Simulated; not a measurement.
# NiSb2: one candidate structure

Aim: relax NiSb2 from this start, rutile type (P4_2/mnm, No. 136), and see where it ends.

Method: DFT PBE, scalar-relativistic, plane waves, PAW.

## 1. The starting structure

Symmetry: P4_2/mnm, No. 136, tetragonal system. The conventional cell has a = 5.862 Å, b = 5.862 Å, c = 3.776 Å, α = 90.00°, β = 90.00°, γ = 90.00°. Ni (site symmetry mmm) has 6 Sb at 2.48 to 2.54 Å as nearest neighbours. Sb (site symmetry m2m) is surrounded by 3 Ni at 2.48 to 2.54 Å.

Coordinates:

```
Ni Sb
1.0
     5.86201    0.00000    0.00000
     0.00000    5.86201    0.00000
     0.00000    0.00000    3.77573
Ni Sb
2 4
Direct
  0.00000 0.00000 0.00000
  0.50000 0.50000 0.50000
  0.30600 0.30600 0.00000
  0.19400 0.80600 0.50000
  0.69400 0.69400 0.00000
  0.80600 0.19400 0.50000
```

## 2. Probe: one point at the start

input.yaml reads:

```yaml
crystal:
  lattice:
    - [5.8620146404, 0.0, 0.0]
    - [0.0, 5.8620146404, 0.0]
    - [0.0, 0.0, 3.7757294996]
  atoms:
    - { symbol: Ni, position: [0.0, 0.0, 0.0], spin: 2.0 }
    - { symbol: Ni, position: [0.5, 0.5, 0.5], spin: 2.0 }
    - { symbol: Sb, position: [0.306, 0.306, 0.0] }
    - { symbol: Sb, position: [0.194, 0.806, 0.5] }
    - { symbol: Sb, position: [0.694, 0.694, 0.0] }
    - { symbol: Sb, position: [0.806, 0.194, 0.5] }
basis:
  ecutwfc: 420
kpoints:
  mp_grid: { grid: [4, 4, 6] }
hamiltonian:
  xc: pbe
scf:
  occupations: { method: gaussian, width: 0.1 }
  lower_state_search: "off"
output:
  forces: true
  stress: true
  eigenvalues: true
  populations: true
magnetization:
  spin_polarized: true
```

Started as:

```bash
$ dft run input.yaml --threads 1 --pin off --max-ram 2560MiB --backend cpu --events-out ev --progress --plain --runs-dir out
```

Standard output (excerpt; [...] marks lines left out):

```text
[...]
SCF converged after 13 iterations
Magnetization: -0.0000 μB (48.0000 up, 48.0000 down)
Absolute magnetization: 0.0000 μB (∫|ρ↑−ρ↓|, with the PAW one-centre terms)
Spin contamination: 0.0000 ħ² per cell (⟨S²⟩ above its minimum at these occupations)
Per-site moments (μB) at R_I (Å): [(-2.3024782091283463e-6, 1.0230184027828402), (-2.30247820899765e-6, 1.0230184027828402), (2.711451786390596e-7, 1.0230184027828402), (2.711451783446841e-7, 1.0230184027828402), (2.7114517848845417e-7, 1.0230184027828402), (2.711451784811002e-7, [...]
Free energy (F): -37617.114744 eV
[...]
E sigma→0 (E₀):  -37617.109354 eV
Entropy (-TS):   -0.010780 eV (-1.797 meV/atom)
[...]
  atom   4  Sb     0.65032101    -0.65032101     0.00000000
  atom   5  Sb     0.65032101     0.65032101     0.00000000
  atom   6  Sb    -0.65032101     0.65032101     0.00000000
[...]
--- Stress (GPa, compression-positive) ---
        4.182321       0.000000       0.000000
        0.000000       4.182321       0.000000
        0.000000       0.000000      12.359998
  P = ⅓ Tr σ = 6.9082 GPa (69.082 kbar)
--- Band table (eV; the first three rows and the last of 48) ---
[...]
--- Löwdin populations: 6 sites ---
  site symbol       q [e]    m [muB]
     0     Ni     17.6338    -0.0000
     1     Ni     17.6338    -0.0000
     2     Sb     15.0411     0.0000
     3     Sb     15.0411     0.0000
     4     Sb     15.0411     0.0000
     5     Sb     15.0411     0.0000
  spilling = 0.005918 (of n_electrons = 96.000000)
```

Run time: 20 s. Hardware: 1 thread of INTEL XEON PLATINUM 8581C at 2.10GHz (Emerald Rapids), shared host; peak memory 0.63 GiB.

Per atom:

| atom | Löwdin electrons |
| --- | --- |
| Ni1 | 17.63 |
| Ni2 | 17.63 |
| Sb3 | 15.04 |
| Sb4 | 15.04 |
| Sb5 | 15.04 |
| Sb6 | 15.04 |

The Löwdin counts miss 0.57 of the 96 electrons, which the atomic orbitals do not span, so they are no charges.

The probe gives pressure 6.9 GPa, largest force 0.92 eV/Å, gap on this mesh none (metal). Stress or forces are large, so a loose relaxation on a coarse mesh comes first.

(Continued in part 2 of 3.)
